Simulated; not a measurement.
This script for energies of removing a hydrogen of F2HISn, SMILES [F][SnH]([F])[I] with the program, Python API holds a mistake.

`bde_f2hisn.py`:
```python
# -*- coding: utf-8 -*-
"""X-H bond energies of F2HISn without relaxation."""

import dft
from ase import Atoms

BASIS_SET = "def2-SVPX"
FUNCTIONAL = "cam_b3lyp"


def single_point(molecule, charge=0, unpaired=0):
    calc = molecule.calculation().basis(gaussian=BASIS_SET).functional(FUNCTIONAL)
    if charge:
        calc = calc.charge(charge)
    if unpaired:
        calc = calc.spin("collinear", total=unpaired)
    return calc.run().report["free_energy_ev"]

def without(molecule, index):
    rest = dft.Crystal.molecule()
    for i, site in enumerate(molecule.cartesian_sites):
        if i != index:
            rest = rest.atom(site.symbol, site.position_ang)
    return rest

atoms = Atoms(["F", "Sn", "F", "I", "H"], positions=[
    (-0.0615, -0.9668, 1.7721),
    (0.1364, 0.0235, 0.0822),
    (0.0217, 1.9424, 0.3886),
    (-1.7517, -0.6822, -1.6749),
    (1.7049, -0.3906, -0.6093),
])
system = dft.Crystal.molecule_from_ase(atoms)

whole = single_point(system, 0)
hydrogen = single_point(dft.Crystal.molecule().atom("H", (0, 0, 0)), 0, 1)
print(f"E(molecule) = {whole:.5f} eV, E(H) = {hydrogen:.5f} eV")
for index in [4]:
    radical = single_point(without(system, index), 0, 1)
    print(f"H{index}: homolysis {96.485332 * (radical + hydrogen - whole):.1f} kJ/mol")
```

```console
$ python bde_f2hisn.py
Traceback (most recent call last):
  File "bde_f2hisn.py", line 35, in <module>
    whole = single_point(system, 0)
  File "bde_f2hisn.py", line 17, in single_point
    return calc.run().report["free_energy_ev"]
           ~~~~~~~~^^
  ...
dft.GaussianBasisError: pseudopotentials/gaussian/def2-svpx.bse can't be read: No such file or directory (os error 2)
$ echo $?
1
```
(Library frames cut from the traceback.)

Why does it end like this?

The fault: the library has no basis set of that name. The change:

```diff
--- before
+++ after
@@ -6,3 +6,3 @@
 
-BASIS_SET = "def2-SVPX"
+BASIS_SET = "def2-SVP"
 FUNCTIONAL = "cam_b3lyp"
```

The mended script runs so:

`python bde_f2hisn.py` gives:
```text
E(molecule) = -19378.35731 eV, E(H) = -13.54842 eV
H4: homolysis 286.2 kJ/mol
```

Caveats:
- Total energies depend on the basis set; only differences at equal settings carry meaning.
- The geometry is a force-field or estimated start, not a minimum of this method, and the basis set is short of its limit. All parts are taken at fixed geometry, without zero-point energy.
- def2 sets replace the cores of elements past krypton by effective core potentials.
- The spin-orbit lowering of heavy atoms is left out.
- The whole script took 12 s on 1 thread of Arm Neoverse V1, with other jobs on the host, peak memory 0.35 GiB.
